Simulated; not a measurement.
# Alloy of GaAs and InP (8 of 32 As sites, 8 of 32 Ga sites exchanged), 64 atoms

How does this alloy cell relax, and what gap do PBEsol give?

All numbers are computed with an electronic-structure code (PAW, plane waves).

**1. The starting cell**

64 atoms (24 Ga, 8 In, 24 As, 8 P); a = 11.429 Å, b = 11.429 Å, c = 11.429 Å, α = 90.00°, β = 90.00°, γ = 90.00°. All atoms were shaken off their sites by about 0.02 Å along each axis.

Plan of the steps: (2) PBEsol cell relaxation at the single k point (¼, ¼, ¼), on 1 × NVIDIA GB200 with 8 threads of Arm Neoverse-V2.

**2. PBEsol relaxation of the cell and the positions**

The input, in.yaml:

```yaml
crystal:
  lattice:
    - [11.429005, 0.000000, 0.000000]
    - [0.000000, 11.429005, 0.000000]
    - [0.000000, 0.000000, 11.429005]
  atoms:
    - { symbol: Ga, position: [0.999445, 0.999962, 0.002462] }
    - { symbol: Ga, position: [0.996729, 0.001790, 0.502254] }
    - { symbol: Ga, position: [0.996149, 0.498975, 0.000777] }
    - { symbol: Ga, position: [0.001973, 0.498105, 0.496429] }
    - { symbol: Ga, position: [0.503009, 0.997243, 0.000765] }
    - { symbol: Ga, position: [0.497193, 0.000507, 0.498872] }
    - { symbol: Ga, position: [0.251661, 0.252130, 0.998555] }
    - { symbol: Ga, position: [0.251276, 0.249080, 0.501006] }
    - { symbol: Ga, position: [0.248479, 0.751383, 0.001266] }
    - { symbol: Ga, position: [0.249747, 0.748022, 0.501962] }
    - { symbol: Ga, position: [0.749235, 0.749154, 0.000850] }
    - { symbol: Ga, position: [0.749625, 0.751582, 0.497818] }
    - { symbol: Ga, position: [0.251342, 0.001564, 0.248399] }
    - { symbol: Ga, position: [0.251121, 0.996612, 0.747849] }
    - { symbol: Ga, position: [0.249196, 0.499265, 0.248923] }
    - { symbol: Ga, position: [0.250396, 0.501978, 0.748735] }
    - { symbol: Ga, position: [0.749760, 0.999719, 0.249127] }
    - { symbol: Ga, position: [0.749897, 0.501181, 0.247247] }
    - { symbol: Ga, position: [0.000887, 0.250130, 0.248279] }
    - { symbol: Ga, position: [0.998460, 0.249697, 0.748794] }
    - { symbol: Ga, position: [0.997960, 0.749799, 0.248704] }
    - { symbol: Ga, position: [0.000294, 0.750260, 0.745894] }
    - { symbol: Ga, position: [0.501878, 0.250889, 0.252275] }
    - { symbol: Ga, position: [0.503101, 0.749650, 0.251238] }
    - { symbol: In, position: [0.503874, 0.496779, 0.999828] }
    - { symbol: In, position: [0.498278, 0.497744, 0.499967] }
    - { symbol: In, position: [0.751152, 0.249306, 0.998211] }
    - { symbol: In, position: [0.751760, 0.250996, 0.502715] }
    - { symbol: In, position: [0.749584, 0.997160, 0.752048] }
    - { symbol: In, position: [0.749811, 0.501398, 0.750845] }
    - { symbol: In, position: [0.500835, 0.250170, 0.749776] }
    - { symbol: In, position: [0.500746, 0.752984, 0.751192] }
    - { symbol: As, position: [0.124646, 0.125440, 0.129165] }
    - { symbol: As, position: [0.123720, 0.126191, 0.621687] }
    - { symbol: As, position: [0.124235, 0.623699, 0.123860] }
    - { symbol: As, position: [0.125984, 0.623473, 0.625745] }
    - { symbol: As, position: [0.625547, 0.121018, 0.627218] }
    - { symbol: As, position: [0.624587, 0.626557, 0.624842] }
    - { symbol: As, position: [0.373318, 0.374134, 0.126164] }
    - { symbol: As, position: [0.377236, 0.375890, 0.624108] }
    - { symbol: As, position: [0.374386, 0.874873, 0.125037] }
    - { symbol: As, position: [0.375318, 0.874012, 0.624393] }
    - { symbol: As, position: [0.874987, 0.372551, 0.624067] }
    - { symbol: As, position: [0.874793, 0.874585, 0.622960] }
    - { symbol: As, position: [0.373159, 0.128168, 0.373767] }
    - { symbol: As, position: [0.375359, 0.127232, 0.874011] }
    - { symbol: As, position: [0.377343, 0.626706, 0.374075] }
    - { symbol: As, position: [0.374236, 0.623209, 0.875074] }
    - { symbol: As, position: [0.878672, 0.128700, 0.878233] }
    - { symbol: As, position: [0.873532, 0.622555, 0.876735] }
    - { symbol: As, position: [0.124328, 0.376237, 0.375016] }
    - { symbol: As, position: [0.126652, 0.372792, 0.875696] }
    - { symbol: As, position: [0.125863, 0.876669, 0.872283] }
    - { symbol: As, position: [0.625645, 0.376434, 0.874427] }
    - { symbol: As, position: [0.625293, 0.875253, 0.374669] }
    - { symbol: As, position: [0.623321, 0.876380, 0.870626] }
    - { symbol: P, position: [0.625649, 0.126589, 0.126340] }
    - { symbol: P, position: [0.625769, 0.624187, 0.126379] }
    - { symbol: P, position: [0.874001, 0.375453, 0.124798] }
    - { symbol: P, position: [0.877015, 0.873667, 0.125393] }
    - { symbol: P, position: [0.875627, 0.128905, 0.373618] }
    - { symbol: P, position: [0.877736, 0.622998, 0.375683] }
    - { symbol: P, position: [0.125673, 0.873741, 0.377440] }
    - { symbol: P, position: [0.628305, 0.377201, 0.372599] }
  symmetry: { detect: false }
kpoints:
  mp_grid: { grid: [1, 1, 1], shift: [0.25, 0.25, 0.25] }
hamiltonian:
  xc: pbesol
scf:
  occupations: { method: fermi_dirac, width: 0.01 }
relax:
  f_tol: 0.03
  max_steps: 80
  escape_saddle: false
  adjacent_minimum: "off"
  cell: { fix: [shape] }
output:
  forces: true
  eigenvalues: true
  populations: true
```

Started as:

```
$ dft run in.yaml --threads 8 --pin off --max-ram 118750MiB --runs-dir r --events-out ev --progress --plain --backend cuda --devices 0, --max-vram 170GiB
```

The log of this run was not kept. Its report gave:

| item | value |
| --- | --- |
| plane waves | 29039 |
| k points | 1 |
| bands | 490 |
| electrons | 816 |
| SCF iterations of the last step | 5 |
| free energy (eV) | -255491.1977 |
| E at zero smearing (eV) | -255491.1977 |
| Fermi energy (eV) | 8.176 |
| largest force (eV/Å) | 0.008 on atom 6 |
| pressure (GPa) | 0.00 |

It took 6.8 s on 1 × NVIDIA GB200 with 8 threads of Arm Neoverse-V2, shared host; peak host memory 2.1 GiB.

The walk (solves on a freshly chosen basis count as rows, and their energies jump a little):

| accepted step | energy change (eV) | largest force component (eV/Å) | SCF cycles | pressure (GPa) |
| --- | --- | --- | --- | --- |
| 1 | 0.000 | 2.762 | 9 | 0.86 |
| 2 | -3.079 | 0.541 | 7 | -0.52 |
| 3 | -3.434 | 0.125 | 7 | -0.18 |
| 4 | -3.443 | 0.036 | 6 | 0.01 |
| 5 | -3.444 | 0.006 | 5 | 0.00 |
| 6 | -3.443 | 0.006 | 5 | 0.00 |

Largest shifts, less the median shift:

| atom | shift (Å) | dx | dy | dz |
| --- | --- | --- | --- | --- |
| As56 | 0.278 | 0.054 | -0.008 | 0.273 |
| As50 | 0.237 | 0.129 | 0.149 | 0.131 |
| P61 | 0.209 | 0.087 | -0.140 | -0.128 |
| As46 | 0.205 | -0.087 | -0.139 | 0.123 |
| P64 | 0.200 | 0.004 | -0.024 | -0.198 |
| Ga11 | 0.196 | 0.084 | 0.050 | 0.170 |
| P58 | 0.193 | 0.128 | 0.096 | 0.108 |
| As40 | 0.193 | -0.190 | 0.004 | -0.032 |

|  | before | after | change |
| --- | --- | --- | --- |
| a (Å) | 11.429 | 11.420 | -0.08 % |
| b (Å) | 11.429 | 11.420 | -0.08 % |
| c (Å) | 11.429 | 11.420 | -0.08 % |
| volume (Å³/atom) | 23.326 | 23.271 | -0.24 % |

Bond lengths by pair after relaxation (within a distance cut, which drops stretched bonds):

| pair | count | mean (Å) | spread (Å) | least | most |
| --- | --- | --- | --- | --- | --- |
| As–Ga | 70 | 2.457 | 0.014 | 2.412 | 2.486 |
| As–In | 26 | 2.590 | 0.011 | 2.569 | 2.607 |
| Ga–P | 26 | 2.391 | 0.011 | 2.368 | 2.414 |
| In–P | 6 | 2.538 | 0.005 | 2.531 | 2.543 |

Top filled level 7.558 eV, lowest empty level 8.792 eV: 1.23 eV apart at the single k point (¼, ¼, ¼).

**3. Summary of results**

| level | time | top filled to lowest empty (eV) |
| --- | --- | --- |
| PBEsol, relaxation | 6.8 s (GPU) | 1.23 |

```
     quantity                                                                         value
   relaxation                                              6 recorded steps, 3.44 eV gained
largest shift                                                                 0.28 Å (As56)
 relaxed cell  a = 11.420 Å, b = 11.420 Å, c = 11.420 Å, α = 90.00°, β = 90.00°, γ = 90.00°
   mean bonds                            As–Ga 2.457, As–In 2.590, Ga–P 2.391, In–P 2.538 Å
```

**Reading.** The relaxation lowers the energy by 3.44 eV; the largest shift is 0.28 Å (As56), while the volume changes by -0.2 %. The mean lengths of the listed bonds run from Ga–P 2.39 Å to As–In 2.59 Å. No spin–orbit coupling is included; with elements this heavy it would shift the edges. With one k point the spacing samples only the states that fold onto it, so it can exceed the gap over the zone.
